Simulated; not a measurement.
# Si10Cl2 slab: relaxing the atoms and phonons

Aim: for Si10Cl2 slab, 2 runs in a chain (relaxing the atoms and phonons).

Computed with an electronic-structure code (DFT r2SCAN, scalar-relativistic, plane waves, PAW, unless a step's input says otherwise).

## 1. The structure to begin with

Symmetry: P-3m1, No. 164, trigonal system. The conventional cell has a = 3.840 Å, b = 3.840 Å, c = 31.466 Å, α = 90.00°, β = 90.00°, γ = 120.00°. Around Si (site symmetry 3m) lie 1 Cl at 2.07 Å and 3 Si at 2.35 Å. Si (site symmetry 3m) is surrounded by 4 Si at 2.35 Å. Around Cl (site symmetry 3m) lie 1 Si at 2.07 Å.

Structure file:

```cif
data_structure
_symmetry_space_group_name_H-M 'P 1'
_symmetry_Int_Tables_number 1
_cell_length_a 3.8403
_cell_length_b 3.8403
_cell_length_c 31.4663
_cell_angle_alpha 90.000
_cell_angle_beta 90.000
_cell_angle_gamma 60.000
_cell_volume 401.89
loop_
_atom_site_label
_atom_site_type_symbol
_atom_site_fract_x
_atom_site_fract_y
_atom_site_fract_z
_atom_site_occupancy
Si1 Si 0.33333 0.33333 0.28825 1
Si2 Si 0.66667 0.66667 0.31316 1
Si3 Si 0.66667 0.66667 0.38789 1
Si4 Si 0.00000 0.00000 0.41281 1
Si5 Si 0.00000 0.00000 0.48754 1
Si6 Si 0.33333 0.33333 0.51246 1
Si7 Si 0.33333 0.33333 0.58719 1
Si8 Si 0.66667 0.66667 0.61211 1
Si9 Si 0.66667 0.66667 0.68684 1
Si10 Si 0.00000 0.00000 0.71175 1
Cl1 Cl 0.00000 0.00000 0.77754 1
Cl2 Cl 0.33333 0.33333 0.22246 1
```

## 2. Relaxing the atoms: Si10Cl2 slab, no spin

input.yaml

```yaml
crystal:
  lattice:
    - [3.8402969286, 0.0, 0.0]
    - [1.9201484643, 3.3257946983, 0.0]
    - [0.0, 0.0, 31.4662545759]
  atoms:
    - { symbol: Si, position: [0.3333333333, 0.3333333333, 0.2882453003] }
    - { symbol: Si, position: [-0.3333333333, 0.6666666667, 0.3131576179] }
    - { symbol: Si, position: [-0.3333333333, 0.6666666667, 0.3878945708] }
    - { symbol: Si, position: [0.0, 0.0, 0.4128068884] }
    - { symbol: Si, position: [0.0, 0.0, 0.4875438412] }
    - { symbol: Si, position: [0.3333333333, 0.3333333333, 0.5124561588] }
    - { symbol: Si, position: [0.3333333333, 0.3333333333, 0.5871931116] }
    - { symbol: Si, position: [-0.3333333333, 0.6666666667, 0.6121054292] }
    - { symbol: Si, position: [-0.3333333333, 0.6666666667, 0.6868423821] }
    - { symbol: Si, position: [0.0, 0.0, 0.7117546997] }
    - { symbol: Cl, position: [0.0, 0.0, 0.7775394595] }
    - { symbol: Cl, position: [0.3333333333, 0.3333333333, 0.2224605405] }
scf:
  occupations: { method: fixed }
output:
  forces: true
  write_density: true
  write_potential: true
  elf: true
  volumetric_format: npy
hamiltonian:
  xc: r2scan
kpoints:
  mp_grid: { grid: [8, 8, 1] }
relax:
  f_tol: 0.003
  max_steps: 40
```

Started as:

```bash
dft run input.yaml --threads 4 --pin off --max-ram 10240MiB --backend cpu --events-out ev --progress --plain --runs-dir out
```

Standard output:

```text
Warning: RAYON_NUM_THREADS=4 ignored (pool sized by the plan → 4); use --threads N
Engine: dft, x86_64-unknown-linux-gnu
Pseudopotentials: kind: paw
Pseudopotential: Si, paw, valence charge 4, recommended cutoff 500 eV (meta_gga), Si.paw
Pseudopotential: Cl, paw, valence charge 7, recommended cutoff 500 eV (meta_gga), Cl.paw
Functional definition: r2SCAN
  parameter k0 = 0.174
  parameter k1 = 0.065
  parameter a1 = 4.9479
  exchange = r2scan_x(k0 = k0, k1 = k1, a1 = a1)
  correlation = r2scan_c
Crystal: 12 atoms, lattice volume = 401.888 Å³
Basis set: ecut = 500 eV, 10057 PW (Γ), exchange–correlation on 120×120×960 points (64 copies of the dense FFT grid, shifted against one another)
Bands: 39, of which v1, the nominal top of the filled ones, is band 27 counted from 1 (26 counted from 0)
Symmetry: 12 space group operations
Space group: P-3m1 (ITA 164), of the structure as read, at distance tolerance 7.4e-5 Å
k-points: 10 of 64
Non-local potential: Si, projectors of the file, l = 0: 2, l = 1: 2, l = 2: 2
Non-local potential: Cl, projectors of the file, l = 0: 2, l = 1: 2, l = 2: 2
PAW form: soft (Blöchl's): semilocal exchange-correlation on the pseudo side does not see the compensation charge
PAW frozen core: Si, regenerated for the run's functional (the file was generated under x = pbe(κ = 0.804, μ = 0.2195149727645171), c = pbe(β = 0.06672455060314922))
PAW frozen core: Cl, regenerated for the run's functional (the file was generated under x = pbe(κ = 0.804, μ = 0.2195149727645171), c = pbe(β = 0.06672455060314922))
PAW one-centre angular grid: Si, 302 points (default); XC on 160 Gauss nodes
PAW one-centre angular grid: Cl, 302 points (default); XC on 160 Gauss nodes
Initial density: superposition of atomic densities (neutral atoms: chi_scale 0, normalization atom), corrected by the library's trained network
Initial wavefunctions: pseudopotential atomic-orbital guess
Functional: x = r2scan, c = r2scan; τ floored in thin density (d = 2e-4 eV/Å³)
SCF iter   1: F=—  HF=-8560.764961 eV  |F-HF|=—  |Δ(HF+E_count)|=         —  Δρ=3.16e-3  dr2=7.79e-2  dr2_τ=8.91e-2  ethr=1.77e-3  ⟨swp⟩=5.3  Hψ=1851  notcnv=0  defer=88
preconditioner: auto → Resta (q_TF=auto, 1.953 Å⁻¹)  ε∞=3.1  [insulator: Δε(μ)=0.991 eV  Ē_g=9.300 eV  n_scr=48 (ndim 8)  ℏωp=13.6 eV  f_vac=0.351  ε∞_Penn≈3.1  vacuum switching on, ρ_ref=6.3e-3 e/Å³]
SCF iter   2: F=—  HF=-8560.857278 eV  |F-HF|=—  |Δ(HF+E_count)|=   9.23e-2  Δρ=2.01e-3  dr2=1.51e-2  dr2_τ=2.37e-4  ethr=1.44e-4  ⟨swp⟩=3.0  Hψ=735  notcnv=0  defer=99
SCF iter   3: F=—  HF=-8560.855679 eV  |F-HF|=—  |Δ(HF+E_count)|=   1.60e-3  Δρ=9.16e-4  dr2=3.91e-3  dr2_τ=3.46e-5  ethr=2.79e-5  ⟨swp⟩=3.1  Hψ=523  notcnv=0  defer=100
SCF iter   4: F=—  HF=-8560.855515 eV  |F-HF|=—  |Δ(HF+E_count)|=   1.64e-4  Δρ=1.53e-4  dr2=6.55e-4  dr2_τ=7.49e-6  ethr=7.24e-6  ⟨swp⟩=3.5  Hψ=617  notcnv=0  defer=100
SCF iter   5: F=—  HF=-8560.855436 eV  |F-HF|=—  |Δ(HF+E_count)|=   7.88e-5  Δρ=4.50e-5  dr2=1.48e-5  dr2_τ=6.60e-7  ethr=1.21e-6  ⟨swp⟩=2.0  Hψ=440  notcnv=0  defer=99
SCF iter   6: F=—  HF=-8560.855243 eV  |F-HF|=—  |Δ(HF+E_count)|=   1.93e-4  Δρ=1.47e-5  dr2=1.56e-6  dr2_τ=1.35e-7  ethr=2.74e-8  ⟨swp⟩=2.0  Hψ=652  notcnv=0  defer=81
SCF iter   7: F=-8560.855245 eV  HF=-8560.855244 eV  |F-HF|=2.00e-7  |Δ(HF+E_count)|=   1.20e-6  Δρ=3.64e-6  dr2=1.07e-7  dr2_τ=3.04e-9  ethr=4.17e-10  ⟨swp⟩=11.2  Hψ=3046  notcnv=0
SCF 1 converged in 7 iterations: F = -8560.855245 eV  dr2 = 1.07e-7
relax step   1: F+E_penalty+E_count = -8560.85524468 eV  Δ(F+E_penalty+E_count) = +0.000e0 eV  max|allowed force component| = 1.716e-1 eV/Å  Δτ_max = 0.0000 Å  (7 SCF iters, dr2 threshold 2.25e-7 eV, accepted)
Initial density: handed on by an earlier stage of this run
Initial wavefunctions: those handed on with the density
iter 1 solved again at ethr=5.51e-6 eV; its pass at ethr=3.10e-3 eV (dr2=2.97e-3 eV) is discarded
SCF iter   1: F=—  HF=-8560.857566 eV  |F-HF|=—  |Δ(HF+E_count)|=         —  Δρ=8.00e-4  dr2=3.24e-3  dr2_τ=1.13e-3  ethr=5.51e-6  ⟨swp⟩=2.5  Hψ=1425  notcnv=0  defer=100
preconditioner: auto → Resta (q_TF=auto, 1.953 Å⁻¹)  ε∞=3.2  [insulator: Δε(μ)=1.010 eV  Ē_g=9.241 eV  n_scr=48 (ndim 8)  ℏωp=13.6 eV  f_vac=0.353  ε∞_Penn≈3.2  vacuum switching on, ρ_ref=6.2e-3 e/Å³]
SCF iter   2: F=—  HF=-8560.858638 eV  |F-HF|=—  |Δ(HF+E_count)|=   1.07e-3  Δρ=4.80e-4  dr2=7.73e-4  dr2_τ=8.89e-6  ethr=5.51e-6  ⟨swp⟩=2.0  Hψ=533  notcnv=0  defer=100
SCF iter   3: F=—  HF=-8560.858483 eV  |F-HF|=—  |Δ(HF+E_count)|=   1.55e-4  Δρ=1.03e-4  dr2=3.25e-4  dr2_τ=8.48e-6  ethr=1.43e-6  ⟨swp⟩=2.6  Hψ=561  notcnv=0  defer=96
SCF iter   4: F=—  HF=-8560.858453 eV  |F-HF|=—  |Δ(HF+E_count)|=   3.04e-5  Δρ=3.99e-5  dr2=2.38e-5  dr2_τ=2.26e-7  ethr=6.01e-7  ⟨swp⟩=2.1  Hψ=416  notcnv=0  defer=95
SCF iter   5: F=-8560.858452 eV  HF=-8560.858452 eV  |F-HF|=7.17e-8  |Δ(HF+E_count)|=   7.76e-7  Δρ=1.25e-5  dr2=9.93e-7  dr2_τ=3.96e-8  ethr=3.41e-9  ⟨swp⟩=10.2  Hψ=3360  notcnv=0
SCF 2 converged in 5 iterations: F = -8560.858452 eV  dr2 = 9.93e-7
relax step   2: F+E_penalty+E_count = -8560.85845218 eV  Δ(F+E_penalty+E_count) = -3.207e-3 eV  max|allowed force component| = 3.620e-2 eV/Å  Δτ_max = 0.0197 Å  (5 SCF iters, dr2 threshold 1.84e-6 eV, accepted)
SCF iter   1: F=—  HF=-8560.858768 eV  |F-HF|=—  |Δ(HF+E_count)|=         —  Δρ=1.87e-4  dr2=1.68e-4  dr2_τ=3.59e-4  ethr=3.43e-6  ⟨swp⟩=4.6  Hψ=913  notcnv=0  defer=100
preconditioner: auto → Resta (q_TF=auto, 1.953 Å⁻¹)  ε∞=3.2  [insulator: Δε(μ)=1.014 eV  Ē_g=9.246 eV  n_scr=48 (ndim 8)  ℏωp=13.6 eV  f_vac=0.352  ε∞_Penn≈3.2  vacuum switching on, ρ_ref=6.2e-3 e/Å³]
SCF iter   2: F=—  HF=-8560.859011 eV  |F-HF|=—  |Δ(HF+E_count)|=   2.43e-4  Δρ=1.05e-4  dr2=3.80e-5  dr2_τ=7.02e-7  ethr=3.12e-7  ⟨swp⟩=2.0  Hψ=725  notcnv=0  defer=96
SCF iter   3: F=—  HF=-8560.858815 eV  |F-HF|=—  |Δ(HF+E_count)|=   1.96e-4  Δρ=3.66e-5  dr2=1.27e-5  dr2_τ=1.90e-7  ethr=7.04e-8  ⟨swp⟩=2.0  Hψ=509  notcnv=0  defer=57
SCF iter   4: F=—  HF=-8560.858815 eV  |F-HF|=—  |Δ(HF+E_count)|=   1.18e-7  Δρ=9.83e-6  dr2=1.25e-6  dr2_τ=1.37e-8  ethr=2.35e-8  ⟨swp⟩=2.0  Hψ=394  notcnv=0  defer=57
SCF iter   5: F=-8560.858815 eV  HF=-8560.858815 eV  |F-HF|=9.41e-9  |Δ(HF+E_count)|=   2.10e-8  Δρ=3.12e-6  dr2=4.87e-8  dr2_τ=2.89e-9  ethr=1.52e-10  ⟨swp⟩=9.1  Hψ=3015  notcnv=0
SCF 3 converged in 5 iterations: F = -8560.858815 eV  dr2 = 4.87e-8
relax step   3: F+E_penalty+E_count = -8560.85881453 eV  Δ(F+E_penalty+E_count) = -3.624e-4 eV  max|allowed force component| = 9.750e-3 eV/Å  Δτ_max = 0.0040 Å  (5 SCF iters, dr2 threshold 8.19e-8 eV, accepted)
SCF iter   1: F=—  HF=-8560.859013 eV  |F-HF|=—  |Δ(HF+E_count)|=         —  Δρ=4.42e-5  dr2=7.06e-6  dr2_τ=8.08e-6  ethr=1.27e-7  ⟨swp⟩=3.0  Hψ=883  notcnv=0  defer=96
preconditioner: auto → Resta (q_TF=auto, 1.953 Å⁻¹)  ε∞=3.2  [insulator: Δε(μ)=1.012 eV  Ē_g=9.243 eV  n_scr=48 (ndim 8)  ℏωp=13.6 eV  f_vac=0.352  ε∞_Penn≈3.2  vacuum switching on, ρ_ref=6.2e-3 e/Å³]
SCF iter   2: F=—  HF=-8560.858825 eV  |F-HF|=—  |Δ(HF+E_count)|=   1.88e-4  Δρ=2.43e-5  dr2=1.77e-6  dr2_τ=1.78e-8  ethr=1.31e-8  ⟨swp⟩=2.0  Hψ=727  notcnv=0  defer=57
SCF iter   3: F=—  HF=-8560.858825 eV  |F-HF|=—  |Δ(HF+E_count)|=   2.96e-7  Δρ=8.97e-6  dr2=7.13e-7  dr2_τ=5.96e-9  ethr=3.28e-9  ⟨swp⟩=2.7  Hψ=569  notcnv=0  defer=57
SCF iter   4: F=—  HF=-8560.858825 eV  |F-HF|=—  |Δ(HF+E_count)|=   1.48e-8  Δρ=2.05e-6  dr2=7.30e-8  dr2_τ=1.50e-9  ethr=1.32e-9  ⟨swp⟩=2.0  Hψ=399  notcnv=0  defer=57
SCF iter   5: F=-8560.858825 eV  HF=-8560.858825 eV  |F-HF|=1.15e-9  |Δ(HF+E_count)|=   3.24e-9  Δρ=7.89e-7  dr2=2.80e-9  dr2_τ=8.05e-11  ethr=1.67e-11  ⟨swp⟩=8.0  Hψ=2663  notcnv=0
SCF 4 converged in 5 iterations: F = -8560.858825 eV  dr2 = 2.80e-9
relax step   4: F+E_penalty+E_count = -8560.85882526 eV  Δ(F+E_penalty+E_count) = -1.073e-5 eV  max|allowed force component| = 2.469e-4 eV/Å  Δτ_max = 0.0009 Å  (5 SCF iters, accepted)
NSCF: frozen V_eff on 10 k-points
the band table was solved once a step of the walk had ended and its energy, with any forces and stress, was formed, with the checks that follow a solve (2538 applications of the Hamiltonian). They found nothing against the state; the energy, forces and stress were not computed again (output.eigenvalues in the input reference)
iter 1 solved again at ethr=5.36e-12 eV; its pass at ethr=3.10e-3 eV (dr2=2.89e-9 eV) is discarded
SCF iter   1: F=—  HF=-8560.858825 eV  |F-HF|=—  |Δ(HF+E_count)|=         —  Δρ=7.89e-7  dr2=2.79e-9  dr2_τ=8.05e-11  ethr=5.36e-12  ⟨swp⟩=1.8  Hψ=1272  notcnv=0
preconditioner: auto → Resta (q_TF=auto, 1.953 Å⁻¹)  ε∞=3.2  [insulator: Δε(μ)=1.011 eV  Ē_g=9.228 eV  n_scr=48 (ndim 8)  ℏωp=13.6 eV  f_vac=0.352  ε∞_Penn≈3.2  vacuum switching on, ρ_ref=6.2e-3 e/Å³]
SCF iter   2: F=-8560.858825 eV  HF=-8560.858825 eV  |F-HF|=7.40e-10  |Δ(HF+E_count)|=   1.10e-9  Δρ=4.49e-7  dr2=7.25e-10  dr2_τ=2.15e-11  ethr=5.17e-12  ⟨swp⟩=8.2  Hψ=2210  notcnv=0
SCF 5 converged in 2 iterations: F = -8560.858825 eV  dr2 = 7.25e-10
NSCF: frozen V_eff on 10 k-points
the band table was solved once a step of the walk had ended and its energy, with any forces and stress, was formed, with the checks that follow a solve (1724 applications of the Hamiltonian). They found nothing against the state; the energy, forces and stress were not computed again (output.eigenvalues in the input reference)
WARN: The output density's exchange-correlation potential varies sharply where the density is thin. Do not read a vacuum level from v_tot or v_xc, or from such a field of the output density. On a cell that repeats whose density bears no net charge and no dipole along the vacuum's axis use v_es (v_loc + v_h of the components); under efield.dipole_correction with no amplitude use v_es + v_field, which holds any external_charges[].barrier, or the levels of the report's work_function block, which leave it out; under a non-zero efield.amplitude the vacuum is tilted and has no level; on a cell that repeats and bears such a dipole with no correction it is tilted too, and efield.dipole_correction with no amplitude gives each side of its ramp a level where efield: is served; in a cell that repeats whose density bears a net charge (total_charge, or a fill off its count) it is curved and has none; of a slab under crystal.periodic whose density bears no net charge use v_es, which has a level on each side, short of where the two are joined; of another it falls or rises all the way out and has none; of a slab beside external_charges read slab_vacuum_level instead, which it has where they leave it neutral. The grid or the basis barely resolves most such structure, and the values can differ between equally converged runs; as a rule a tighter scf.convergence.dr2_threshold does not remove it. Where the density itself ripples (under the LDA too) a higher basis.ecutwfc lessens it. The files hold the spikes' plane waves up to the density's cutoff. Files: v_tot_of_output_density and the like, and their columns of v_z.tsv (output.write_potential); v_xc_of_output_density and the like, and their columns of v_comp_z.tsv (output.write_potential_components). Measured: with its Gaussian average of σ = 0.25 Å subtracted twice, the exchange-correlation potential is over 0.1 eV at 52 of the grid points where the equally averaged density (valence and model cores) is under 1e-3 e/Å³, and 0.176 eV at the most among them, at an averaged density of 3.7e-9 e/Å³. See output.write_potential in the manual, Limitations
SCF converged after 2 iterations
Free energy (F): -8560.858825 eV
Harris-Foulkes:  -8560.858825 eV  (|F-HF|=7.40e-10)
Internal energy: -8560.858825 eV  (E = F + TS)
E sigma→0 (E₀):  -8560.858825 eV
Fermi energy:    1.160784 eV
--- Per-component energies (eV) ---
  E_band       = -252.171127
  E_kinetic    = 727.166491
  E_local      = -14200.857446  (includes V_loc(G=0)·N_el)
  E_nonlocal   = 306.298770
  E_hartree    = 6831.787027
  E_xc         = -723.075537
  E_vxc        = -767.454631  (∫ρ·V_xc dr)
  E_paw        = -6527.917427  (= ΣΔE_a)
  E_vpaw       = -15.305149  (= ΣTr[D̂ρ^β])
  E_aug_tail   = 0.000119  (compensation charges beyond the density's cutoff)
  E_vtau       = 34.407227  (kinetic-family band-sum trace: ∫τ·v_τ [+ j·A + Jᵃ·Aᵃ] dr)
  E_ewald      = 5026.776322
  E_core_change = -1.037143  (= ΣΔE_core)
  E_smearing   = -0.000000  (= −TS)
  E_closure    = 0.000000  (closes the sum)
  Σ components = -8560.858825   (vs F -8560.858825, Δ=0.00e0)
--- Forces (eV/Å), atoms counted from 1 ---
  atom   1  Si     0.00000000    -0.00000000     0.00001950
  atom   2  Si    -0.00000000     0.00000000    -0.00017508
  atom   3  Si    -0.00000000    -0.00000000     0.00012493
  atom   4  Si     0.00000000     0.00000000    -0.00018283
  atom   5  Si    -0.00000000    -0.00000000     0.00024492
  atom   6  Si    -0.00000000     0.00000000    -0.00024492
  atom   7  Si     0.00000000    -0.00000000     0.00018283
  atom   8  Si     0.00000000     0.00000000    -0.00012493
  atom   9  Si     0.00000000    -0.00000000     0.00017508
  atom  10  Si     0.00000000     0.00000000    -0.00001950
  atom  11  Cl    -0.00000000    -0.00000000     0.00015709
  atom  12  Cl     0.00000000     0.00000000    -0.00015709
  max |Σ_I F_I| component: 1.85e-17 eV/Å
--- Band table (eV; the first three rows and the last of 10) ---
  k-point 0: bands = ["-15.4711", "-15.4711", "-11.2266", "-10.8515", "-10.2781", "-9.6241", "-9.1055", "-5.8205", "-5.1862", "-4.3190", "-3.0917", "-1.6971", "-1.6971", "-1.6971", "-1.6971", "-1.5367", "-0.0124", "-0.0124", "0.1206", "0.2315", "0.2315", "0.5943", "0.5943", "0.9721", "0.9721", "1.1608", "1.1608", "3.0572", "3.1816", "3.3007", "3.6454", "3.8140", "4.1514", "4.1514", "4.6262", "4.6262", "4.7992", "4.7992", "4.9147"]
  k-point 1: bands = ["-15.4358", "-15.4358", "-11.0367", "-10.6654", "-10.0973", "-9.4463", "-8.9214", "-5.7481", "-5.1430", "-4.2949", "-3.1102", "-2.1007", "-2.0656", "-1.7841", "-1.7840", "-1.6436", "-1.2398", "-0.8705", "-0.5305", "-0.4207", "-0.1567", "-0.1192", "0.0171", "0.3078", "0.3270", "0.7299", "0.9369", "3.3900", "3.5914", "3.6723", "3.9270", "4.2063", "4.3925", "4.5457", "4.7176", "5.0496", "5.0497", "5.2001", "5.2191"]
  k-point 2: bands = ["-15.3490", "-15.3490", "-10.4786", "-10.1200", "-9.5694", "-8.9292", "-8.3857", "-5.7033", "-5.1731", "-4.4532", "-3.6763", "-3.1469", "-3.0330", "-2.8525", "-2.5205", "-1.9949", "-1.9943", "-1.8645", "-1.8356", "-1.4681", "-1.0650", "-0.7848", "-0.7098", "-0.2228", "-0.0283", "0.2486", "0.4563", "2.6610", "2.9373", "3.3019", "3.7095", "4.0014", "4.4079", "4.6117", "4.9994", "5.1569", "5.4376", "5.9865", "6.3630"]
  k-point 9: bands = ["-15.1958", "-15.1958", "-8.2956", "-8.1639", "-7.9384", "-7.6447", "-6.9680", "-6.9133", "-6.1508", "-5.8897", "-5.7952", "-5.7402", "-3.7057", "-3.6807", "-3.5213", "-3.4734", "-3.1337", "-2.9103", "-2.7460", "-2.6324", "-2.5329", "-1.8246", "-1.8205", "-1.3794", "-1.3066", "-0.8053", "-0.7514", "2.9818", "3.6472", "3.6632", "4.0685", "4.9829", "5.1019", "5.5670", "5.7152", "6.2010", "6.3161", "6.6281", "6.6818"]
--- Relaxed structure (4 steps of the walk, 4 accepted, 0 SCFs on fresh bases) ---
  F+E_penalty+E_count = -8560.85882526 eV   max|allowed force component| = 2.469e-4 eV/Å
  atoms:
    - { symbol: Si, position: [0.3333333333333335, 0.33333333333333326, 0.2880260306295382] }
    - { symbol: Si, position: [-0.3333333333333333, 0.6666666666666665, 0.3125761530956745] }
    - { symbol: Si, position: [-0.3333333333333333, 0.6666666666666665, 0.38752496456844426] }
    - { symbol: Si, position: [3.4269705023720434e-20, -6.853941004744156e-20, 0.4126111383996458] }
    - { symbol: Si, position: [1.2274168232050044e-20, -2.4548336464100635e-20, 0.4874737306334192] }
    - { symbol: Si, position: [0.3333333333333335, 0.33333333333333326, 0.5125262693665809] }
    - { symbol: Si, position: [0.3333333333333335, 0.33333333333333326, 0.5873888616003542] }
    - { symbol: Si, position: [-0.3333333333333333, 0.6666666666666665, 0.6124750354315557] }
    - { symbol: Si, position: [-0.3333333333333333, 0.6666666666666665, 0.6874238469043256] }
    - { symbol: Si, position: [-3.838726392734672e-20, 7.677452785469522e-20, 0.711973969370462] }
    - { symbol: Cl, position: [7.4336856173596e-21, -1.4867371234719013e-20, 0.7774969979742523] }
    - { symbol: Cl, position: [0.3333333333333335, 0.33333333333333326, 0.22250300202574774] }
```

Run time: 33 s. Hardware: 4 threads of AMD EPYC 7R43 (Zen 3), shared host; peak memory 1.8 GiB.

The steps of the relaxation:

```csv
step,E - E(step 1) (eV/cell),largest force component (eV/Å)
1,0.0000,0.1716
2,-0.0032,0.0362
3,-0.0036,0.0097
4,-0.0036,0.0002
```

Step 1 is the start.

Density in a lattice plane of the grid's cell (edges 3.84 and 31.47 Å, at 0.000 of the third edge), which holds Si and Cl.

Ten even steps from '0' (0.00 e/Å³) to '9' (1.25 e/Å³):
```
000000
000000
000000
940004
940004
132123
000100
002420
000100
132123
420002
132123
000100
002420
000100
000100
000000
000000
000000
000000
```
Columns run along the first of these edges and rows up along the second, over one cell in 6 and 20 even steps from the bottom left corner. Atoms in the plane (fractional): Si at (0.00, 0.41), Si at (0.00, 0.49), Si at (1.00, 0.71), Cl at (0.00, 0.78).

ELF in the same plane.

Values, 12 rows by 6 columns:
```
0.00 0.00 0.00 0.00 0.00 0.00
0.19 0.15 0.04 0.00 0.04 0.15
0.84 0.73 0.22 0.01 0.22 0.73
0.15 0.25 0.36 0.39 0.36 0.25
0.02 0.16 0.70 0.89 0.70 0.16
0.18 0.74 0.84 0.57 0.84 0.74
0.46 0.47 0.70 0.41 0.70 0.47
0.01 0.06 0.36 0.56 0.36 0.06
0.01 0.03 0.22 0.35 0.22 0.03
0.00 0.00 0.04 0.08 0.04 0.00
0.00 0.00 0.00 0.00 0.00 0.00
0.00 0.00 0.00 0.00 0.00 0.00
```
Columns run along the first of these edges and rows up along the second, over one cell in 6 and 12 even steps from the bottom left corner. Atoms in the plane (fractional): Si at (0.00, 0.41), Si at (0.00, 0.49), Si at (1.00, 0.71), Cl at (0.00, 0.78).

Both are smooth fields of the valence electrons: close to the nuclei they are not physical.

Outside the cores ELF peaks at 0.97 on the Si–Si line, 1.0 Å from Si; 0.91 beside Cl, off the lines to its neighbours, 0.8 Å from Cl; 0.85 in the shell around Cl, 1.0 Å from Cl.

(Continued in part 2 of 2.)
